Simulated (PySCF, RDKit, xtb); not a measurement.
# Which structure has the formula AlSnH5S?

Given the formula AlSnH5S and nothing else, which arrangement of the atoms is the most stable in the gas at 298.15 K, and what are its properties?

Plan: many cheap relaxations first (GFN2-xTB), then density-functional screening, relaxation at PBE0-D4/def2-SVP, vibrations (at GFN2-xTB) and a final energy. The numbers are computed, not measured.

1 further run of the same task is left out (set aside as unsound or not needed).

### 1 Drawing up candidates

A program enumerates the bonding patterns with one Lewis structure each (two rings at most, one unusual centre or charged pair), with their diastereomers. O–O, O–halogen and N–halogen bonds and N–N–N chains are not drawn. That gives 9 candidates.

| label | SMILES | spin |
| --- | --- | --- |
| c132 | [AlH2][SH]=[SnH2] | singlet |
| c286 | [AlH2-]1[SH+][SnH2]1 | singlet |
| c296 | [AlH3-][S+]=[SnH2] | singlet |
| c328 | [SH][AlH2-][SnH2+] | singlet |
| c545 | [AlH3-][SnH+][SH] | singlet |
| c601 | [AlH2][S][SnH3] | singlet |
| c800 | [AlH2][SnH2][SH] | singlet |
| c839 | [SH][AlH][SnH3] | singlet |
| c872 | [AlH2][SnH-][SH2+] | singlet |

Candidates are built by distance geometry, with a force field where one applies, in up to four conformers (letters a to d). 6 starts with atoms placed at random are added, to find patterns that the rules miss.

### 2 First filter: tight binding

All 15 starts are relaxed the same way. One of them, c951 (atoms placed at random), in full:

File start.xyz:

```xyz
8
c951
Al     0.801990     1.161430     0.871370
S     -1.368930     0.685660    -1.184940
Sn     0.270130    -2.355460    -0.112900
H     -0.391810     0.080680    -2.218290
H     -0.024450    -0.636150     0.520500
H     -1.434000     1.509630    -0.345160
H      1.237820    -1.191300    -0.014650
H      0.009470    -0.472740     2.100050
```

Run with:

```
$ xtb start.xyz --gfn 2 --opt
```

The log of the run, cut to the lines that bear on the results:

```text
* xtb version 6.7.1
[...]
          :  # basis functions                  35          :
[...]
          :  # electrons                        18          :
[...]
          :  Hamiltonian                  GFN2-xTB          :
[...]
          :  net charge                          0          :
          :  unpaired electrons                  0          :
[...]
   *** convergence criteria satisfied after 20 iterations ***
[...]
   *** GEOMETRY OPTIMIZATION CONVERGED AFTER 40 ITERATIONS ***
[...]
   *** convergence criteria satisfied after 3 iterations ***
[...]
         ::                     SUMMARY                     ::
         :::::::::::::::::::::::::::::::::::::::::::::::::::::
         :: total energy              -8.914762048888 Eh    ::
         :: gradient norm              0.000469259158 Eh/a0 ::
         :: HOMO-LUMO gap              2.099364932885 eV    ::
         ::.................................................::
         :: SCC energy                -8.930478732482 Eh    ::
         :: -> isotropic ES            0.003446416131 Eh    ::
         :: -> anisotropic ES          0.009546706885 Eh    ::
         :: -> anisotropic XC         -0.003178717929 Eh    ::
         :: -> dispersion             -0.006787789990 Eh    ::
         :: repulsion energy           0.015716683595 Eh    ::
         :: add. restraining           0.000000000000 Eh    ::
         :: total charge              -0.000000000000 e     ::
         :::::::::::::::::::::::::::::::::::::::::::::::::::::
[...]
         9        2.0000           -0.3170996              -8.6287 (HOMO)
        10                         -0.2399494              -6.5294 (LUMO)
[...]
          | TOTAL ENERGY               -8.914762048888 Eh   |
          | GRADIENT NORM               0.000469259158 Eh/α |
          | HOMO-LUMO GAP               2.099364932885 eV   |
           -------------------------------------------------
[...]
```

### 3 The minima found

15 of the 15 relaxations converged; the search merged 4 into others by its test of bonds and energy. 11 distinct structures remain:

```csv
label,start,SMILES after,spin,energy (kcal/mol),note
c094,random and drawn,[AlH3]1[SH][SnH]1 ‡,singlet,0.0,
c132a,drawn,[AlH3]1[SH][SnH]1 ‡,singlet,0.7,bonds changed
c252,random,[AlH3]1[S][Sn]1.[H][H] ‡,singlet,8.0,fell apart
c800a,drawn,[AlH3][SnH][SH] ‡,singlet,10.0,bonds changed
c545a,drawn,[AlH3][SnH][SH] ‡,singlet,11.3,
c601a,drawn,[AlH2][S][SnH3],singlet,28.9,
c296a,drawn,[AlH3]1[S][SnH2]1 ‡,singlet,37.6,bonds changed
c839a,drawn,[SH][AlH][SnH3],singlet,43.6,
c518,random,[AlH]1[SH][SnH]1.[H][H] ‡,singlet,45.8,fell apart
c872a,drawn and random,[AlH2][SnH][SH2] ‡,singlet,48.4,
c951,random,[SH][H][Al]1[H][SnH2]1 ‡,singlet,80.0,H-bridged
```

‡ marks the bonded skeleton alone, with all bonds drawn single: no Lewis structure was assigned that passes a check against the bond lengths.

### 4 Second filter: single points

A choice of the minima (the low ones first, few conformers of a pattern, up to a cap) and the lowest that fell apart get a single point at r2SCAN-D4/def2-SVP on the tight-binding geometry, and one at HF/STO-3G for comparison. Some singlets are also tried as triplets at the same geometry (label ending in t). Labels ending in rt stand at geometries of the second relaxation in the next step. The first, c094:

File start.xyz:

```xyz
8

Al     0.840542    -0.759718     0.382800
S     -0.248761     1.046624    -0.744278
Sn     0.876767     2.001265     1.376195
H     -0.684074     2.915973     1.846321
H      0.285975    -0.370873     1.904087
H      0.279181    -2.008693    -0.310160
H     -1.460360     0.804653    -0.260392
H      2.357771    -0.236530     0.274288
```

File job.py:

```python
# AlH5SSn
from pyscf import gto, dft

system = gto.M(
    atom='start.xyz',
    spin=0,
    basis='def2-svp',
    verbose=3,
    ecp={'Sn': 'def2-svp'},
    max_memory=3720,
)

mf = dft.RKS(system)
mf.xc = 'r2scan'
mf = mf.density_fit(auxbasis='def2-universal-jkfit')
mf.grids.level = 3
mf.max_cycle = 100
mf.conv_tol = 1e-09
mf.disp = 'd4'
mf.kernel()
if not mf.converged:
    mf = mf.newton().run(mf.mo_coeff, mf.mo_occ)

etot = mf.e_tot
print('E = %.10f Eh' % etot)
```

Run with:

```
$ OMP_NUM_THREADS=2 python job.py
```

The log of the run:

```text
converged SCF energy = -857.749799380916
E = -857.7497993809 Eh
```

Run time: 14 s. Hardware: 2 threads of Arm Neoverse V1, shared host; peak memory 0.42 GiB.

Relative energies in kcal/mol, each column from its lowest structure that stays in one piece:

| label | SMILES | spin | GFN2-xTB | HF/STO-3G | r2SCAN-D4/def2-SVP |
| --- | --- | --- | --- | --- | --- |
| c601a | [AlH2][S][SnH3] | singlet | 28.9 | 0.0 | 0.0 |
| c094 | [AlH3]1[SH][SnH]1 ‡ | singlet | 0.0 | 70.0 | 4.0 |
| c132a | [AlH3]1[SH][SnH]1 ‡ | singlet | 0.7 | 68.9 | 4.4 |
| c252 | [AlH3]1[S][Sn]1.[H][H] ‡ | singlet | 8.0 | 99.6 | 4.7 |
| c545a | [AlH3][SnH][SH] ‡ | singlet | 11.3 | 66.0 | 17.1 |
| c800a | [AlH3][SnH][SH] ‡ | singlet | 10.0 | 66.3 | 17.3 |
| c132art | [H]1[AlH2][SH][SnH]1 ‡ | triplet | – | – | 63.4 |
| c800art | [AlH2-]1[SH+][SnH2]1 | triplet | – | – | 66.9 |
| c601at | [AlH2][S][SnH3] | triplet | – | – | 83.1 |

‡ marks the bonded skeleton alone, with all bonds drawn single: no Lewis structure was assigned that passes a check against the bond lengths.

### 5 Starts that the search flagged

The search flagged some starts as rearranged, broken or without a Lewis structure after GFN2-xTB; these are relaxed at r2SCAN-D4/def2-SVP instead (label ending in r). The first, c800ar:

File calc.py:

```python
from pyscf import gto, dft
from pyscf.geomopt.geometric_solver import kernel as optimise

mol = gto.M(
    atom=[
    ('Al', (1.691826, -1.190859, -1.530374)),
    ('S', (-0.849159, 0.970672, 0.821939)),
    ('Sn', (1.089118, 1.218411, -0.578407)),
    ('H', (0.621765, -1.973169, -2.464519)),
    ('H', (3.107693, -1.904435, -1.192209)),
    ('H', (2.410402, 1.724784, 0.361880)),
    ('H', (0.796955, 2.311975, -1.871881)),
    ('H', (-0.269583, 0.035444, 1.642824)),
],
    charge=0,
    max_memory=3720,
    verbose=3,
    ecp={'Sn': 'def2-svp'},
    basis='def2-svp',
)

mf = dft.RKS(mol, xc='r2scan')
mf = mf.density_fit(auxbasis='def2-universal-jkfit')
mf.conv_tol = 1e-09
mf.max_cycle = 100
mf.disp = 'd4'
mf.grids.level = 3
converged, mol_eq = optimise(mf, maxsteps=120, convergence_set='GAU')
print('converged:', converged)
print(mol_eq.tostring())

mf.reset(mol_eq)
mol = mol_eq
mf.kernel()
if not mf.converged:
    mf = mf.newton().run(mf.mo_coeff, mf.mo_occ)
energy = mf.e_tot
print('E = %.10f Eh' % energy)
```

Run with:

```
$ OMP_NUM_THREADS=2 python calc.py
```

The log of the run:

```text
#|     Arguments passed to driver run_optimizer():      |#
convergence_set           GAU
maxiter                   120
----------------------------------------------------------
Custom engine selected.
Bonds will be generated from interatomic distances less than 1.20 times sum of covalent radii
24 internal coordinates being used (instead of 24 Cartesians)
Internal coordinate system (atoms numbered from 1):
Distance 1-3
Distance 1-4
Distance 1-5
Distance 2-3
Distance 2-8
Distance 3-6
Distance 3-7
Angle 3-1-5
Angle 4-1-5
Angle 3-2-8
Angle 1-3-2
Angle 1-3-6
Angle 1-3-7
Angle 2-3-6
Angle 2-3-7
Angle 6-3-7
Out-of-Plane 1-3-4-5
Dihedral 4-1-3-2
Dihedral 4-1-3-6
Dihedral 4-1-3-7
Dihedral 5-1-3-2
Dihedral 5-1-3-6
Dihedral 5-1-3-7
Dihedral 8-2-3-1
Dihedral 8-2-3-6
Dihedral 8-2-3-7
Translation-X 1-8
Translation-Y 1-8
Translation-Z 1-8
Rotation-A 1-8
Rotation-B 1-8
Rotation-C 1-8
> ===== Optimization Info: ====
> Job type: Energy minimization
> Maximum number of optimization cycles: 120
> Initial / maximum trust radius (Angstrom): 0.100 / 0.300
> Convergence Criteria:
> Will converge when all 5 criteria are reached:
>  |Delta-E| < 1.00e-06
>  RMS-Grad  < 3.00e-04
>  Max-Grad  < 4.50e-04
>  RMS-Disp  < 1.20e-03
>  Max-Disp  < 1.80e-03
> === End Optimization Info ===

Geometry optimization cycle 1
Cartesian coordinates (Angstrom)
 Atom        New coordinates             dX        dY        dZ
  Al   1.691826  -1.190859  -1.530374    0.000000  0.000000  0.000000
   S  -0.849159   0.970672   0.821939    0.000000 -0.000000  0.000000
  Sn   1.089118   1.218411  -0.578407    0.000000  0.000000  0.000000
[... 4 lines of this table left out ...]
   H  -0.269583   0.035444   1.642824    0.000000  0.000000  0.000000

WARN: Mole.unit (angstrom) is changed to Bohr

converged SCF energy = -857.732040863945
--------------- DFRKS_Scanner gradients ---------------
         x                y                z
0 Al     0.0007037211     0.0073365901     0.0050702960
1 S     0.0082319243     0.0039876382    -0.0115711366
2 Sn    -0.0134722788     0.0109138844     0.0126649046
[... 4 lines of this table left out ...]
7 H     0.0027945977    -0.0072209532     0.0068716760
----------------------------------------------
cycle 1: E = -857.732040864  dE = -857.732  norm(grad) = 0.0329458
Step    0 : Gradient = 1.165e-02/2.147e-02 (rms/max) Energy = -857.7320408639
Hessian Eigenvalues: 2.30000e-02 2.30000e-02 2.64820e-02 ... 1.60000e-01 2.21694e-01 2.39669e-01

Geometry optimization cycle 2
Cartesian coordinates (Angstrom)
 Atom        New coordinates             dX        dY        dZ
  Al   1.701804  -1.234361  -1.572739    0.009978 -0.043502 -0.042365
   S  -0.874385   0.999503   0.821256   -0.025226  0.028831 -0.000683
  Sn   1.129977   1.185724  -0.586093    0.040859 -0.032687 -0.007686
[... 4 lines of this table left out ...]
   H  -0.298174   0.093563   1.640239   -0.028591  0.058119 -0.002585
converged SCF energy = -857.735939209351
--------------- DFRKS_Scanner gradients ---------------
         x                y                z
0 Al     0.0008117963     0.0007267052     0.0003146031
1 S     0.0010292735    -0.0017679126     0.0014877127
2 Sn    -0.0071399843     0.0058480223    -0.0001236477
[... 4 lines of this table left out ...]
7 H    -0.0003374664     0.0004071734    -0.0007766297
----------------------------------------------
cycle 2: E = -857.735939209  dE = -0.00389835  norm(grad) = 0.0110176
Step    1 : Displace = 6.497e-02/8.395e-02 (rms/max) Trust = 1.000e-01 (=) Grad = 3.895e-03/9.230e-03 (rms/max) E (change) = -857.7359392094 (-3.898e-03) Quality = 1.192
Hessian Eigenvalues: 2.29097e-02 2.30000e-02 2.64283e-02 ... 1.71208e-01 2.21912e-01 2.51147e-01

[... 8 lines left out ...]
converged SCF energy = -857.736765996973
[... 20 lines left out ...]
converged SCF energy = -857.736926614086
[... 20 lines left out ...]
converged SCF energy = -857.737018510054
[... 20 lines left out ...]
converged SCF energy = -857.737121080068
[... 20 lines left out ...]
converged SCF energy = -857.737301907529
[... 20 lines left out ...]
converged SCF energy = -857.739305800579
[... 21 lines left out ...]
converged SCF energy = -857.7409551138
[... 20 lines left out ...]
converged SCF energy = -857.747546108147
[... 20 lines left out ...]
converged SCF energy = -857.745399576975
[... 20 lines left out ...]
converged SCF energy = -857.752326044404
[... 20 lines left out ...]
converged SCF energy = -857.75825387008
[... 20 lines left out ...]
converged SCF energy = -857.758939676695
[... 20 lines left out ...]
converged SCF energy = -857.762281723051
[... 20 lines left out ...]
converged SCF energy = -857.763141229514
[... 20 lines left out ...]
converged SCF energy = -857.763604343116
[... 20 lines left out ...]
converged SCF energy = -857.763691477321
[... 20 lines left out ...]
converged SCF energy = -857.763708465523
[... 20 lines left out ...]
converged SCF energy = -857.763710350493
[... 20 lines left out ...]
converged SCF energy = -857.763710496146
[... 12 lines left out ...]
Geometry optimization cycle 22
Cartesian coordinates (Angstrom)
 Atom        New coordinates             dX        dY        dZ
  Al   1.021424  -1.083850  -1.240388   -0.005978  0.003255 -0.003463
   S  -0.619982   0.102798   0.015309   -0.008189  0.001957 -0.006678
  Sn   1.388165   1.568436  -1.099850   -0.007351  0.001723 -0.002431
[... 4 lines of this table left out ...]
   H   0.024942  -0.025398   1.199069   -0.012091  0.000591 -0.004724
converged SCF energy = -857.763712993905
--------------- DFRKS_Scanner gradients ---------------
         x                y                z
0 Al    -0.0000047105    -0.0002668615    -0.0000537225
1 S    -0.0000327996     0.0001176399     0.0001192678
2 Sn     0.0000948952     0.0000576755     0.0001297719
[... 4 lines of this table left out ...]
7 H     0.0001071579    -0.0001202009     0.0000225320
----------------------------------------------
cycle 22: E = -857.763712994  dE = -2.49776e-06  norm(grad) = 0.000454282
Step   21 : Displace = 2.420e-03/4.053e-03 (rms/max) Trust = 2.504e-03 (-) Grad = 1.606e-04/2.723e-04 (rms/max) E (change) = -857.7637129939 (-2.498e-06) Quality = 0.275
Hessian Eigenvalues: 2.74928e-03 1.18581e-02 2.81483e-02 ... 2.54423e-01 2.80015e-01 1.31003e+00

Geometry optimization cycle 23
Cartesian coordinates (Angstrom)
 Atom        New coordinates             dX        dY        dZ
  Al   1.011929  -1.078585  -1.246961   -0.009495  0.005265 -0.006573
   S  -0.632866   0.106020   0.003912   -0.012883  0.003223 -0.011398
  Sn   1.376886   1.572095  -1.104441   -0.011279  0.003659 -0.004592
[... 4 lines of this table left out ...]
   H   0.006449  -0.021339   1.190814   -0.018493  0.004059 -0.008255
converged SCF energy = -857.763714434351
--------------- DFRKS_Scanner gradients ---------------
         x                y                z
0 Al    -0.0000133785    -0.0000630886     0.0000552357
1 S     0.0002725457     0.0000214261     0.0000115208
2 Sn    -0.0001302443    -0.0001659971     0.0000906731
[... 4 lines of this table left out ...]
7 H     0.0000623070    -0.0001254544     0.0000674734
----------------------------------------------
cycle 23: E = -857.763714434  dE = -1.44045e-06  norm(grad) = 0.000445319
Step   22 : Displace = 2.263e-03/3.222e-03 (rms/max) Trust = 2.504e-03 (=) Grad = 1.574e-04/2.736e-04 (rms/max) E (change) = -857.7637144344 (-1.440e-06) Quality = 0.102
Hessian Eigenvalues: 1.49023e-03 1.05122e-02 2.59327e-02 ... 2.55436e-01 2.77442e-01 1.58855e+00

Geometry optimization cycle 24
Cartesian coordinates (Angstrom)
 Atom        New coordinates             dX        dY        dZ
  Al   1.005904  -1.075292  -1.251574   -0.006025  0.003293 -0.004613
   S  -0.641252   0.108482  -0.003649   -0.008386  0.002462 -0.007560
  Sn   1.370124   1.574933  -1.107566   -0.006762  0.002838 -0.003124
[... 4 lines of this table left out ...]
   H  -0.004425  -0.017170   1.184790   -0.010873  0.004168 -0.006025
converged SCF energy = -857.763715371689
--------------- DFRKS_Scanner gradients ---------------
         x                y                z
0 Al    -0.0000041590     0.0000396503     0.0000801604
1 S     0.0003515308    -0.0000122389    -0.0000051544
2 Sn    -0.0001729529    -0.0002205079     0.0000497636
[... 4 lines of this table left out ...]
7 H     0.0000559098    -0.0001073518     0.0000856330
----------------------------------------------
cycle 24: E = -857.763715372  dE = -9.37339e-07  norm(grad) = 0.00051119
Step   23 : Displace = 1.227e-03/2.148e-03 (rms/max) Trust = 1.132e-03 (-) Grad = 1.807e-04/3.518e-04 (rms/max) E (change) = -857.7637153717 (-9.373e-07) Quality = 0.100
Hessian Eigenvalues: 5.03948e-04 1.07217e-02 2.25700e-02 ... 2.35080e-01 2.56634e-01 1.49308e+00

Geometry optimization cycle 25
Cartesian coordinates (Angstrom)
 Atom        New coordinates             dX        dY        dZ
  Al   1.005260  -1.074841  -1.252676   -0.000645  0.000451 -0.001103
   S  -0.642790   0.109321  -0.004577   -0.001538  0.000838 -0.000928
  Sn   1.369293   1.575488  -1.107806   -0.000831  0.000555 -0.000240
[... 4 lines of this table left out ...]
   H  -0.005630  -0.015790   1.183759   -0.001205  0.001380 -0.001031
converged SCF energy = -857.763715978866
--------------- DFRKS_Scanner gradients ---------------
         x                y                z
0 Al     0.0000514253     0.0000120541     0.0000147365
1 S     0.0002384150     0.0000309725     0.0000553510
2 Sn    -0.0001220884    -0.0001849367     0.0000383788
[... 4 lines of this table left out ...]
7 H     0.0000706762    -0.0000934017     0.0000901312
----------------------------------------------
cycle 25: E = -857.763715979  dE = -6.07177e-07  norm(grad) = 0.000391364
Step   24 : Displace = 8.455e-04/1.380e-03 (rms/max) Trust = 5.658e-04 (-) Grad = 1.384e-04/2.467e-04 (rms/max) E (change) = -857.7637159789 (-6.072e-07) Quality = 0.310
Hessian Eigenvalues: 5.03948e-04 1.07217e-02 2.25700e-02 ... 2.35080e-01 2.56634e-01 1.49308e+00
Converged! =D

converged: True
Al          1.00525951       -1.07484090       -1.25267628
S          -0.64278984        0.10932069       -0.00457664
Sn          1.36929298        1.57548819       -1.10780612
[... 4 lines of this table left out ...]
H          -0.00563012       -0.01579010        1.18375886
converged SCF energy = -857.763715978872
E = -857.7637159789 Eh
```

Run time: 4.7 min. Hardware: 2 threads of Arm Neoverse V1, shared host; peak memory 0.84 GiB.

Energies at r2SCAN-D4/def2-SVP after that relaxation, from the lowest structure of the screen (which was not relaxed at this level):

```
 label                  SMILES     spin  energy (kcal/mol)
c800ar    [AlH2-]1[SH+][SnH2]1  singlet               -4.7
c132ar  [H]1[AlH2][SH][SnH]1 ‡  singlet              -16.5
```

‡ marks the bonded skeleton alone, with all bonds drawn single: no Lewis structure was assigned that passes a check against the bond lengths.

(Continued in part 2 of 4.)
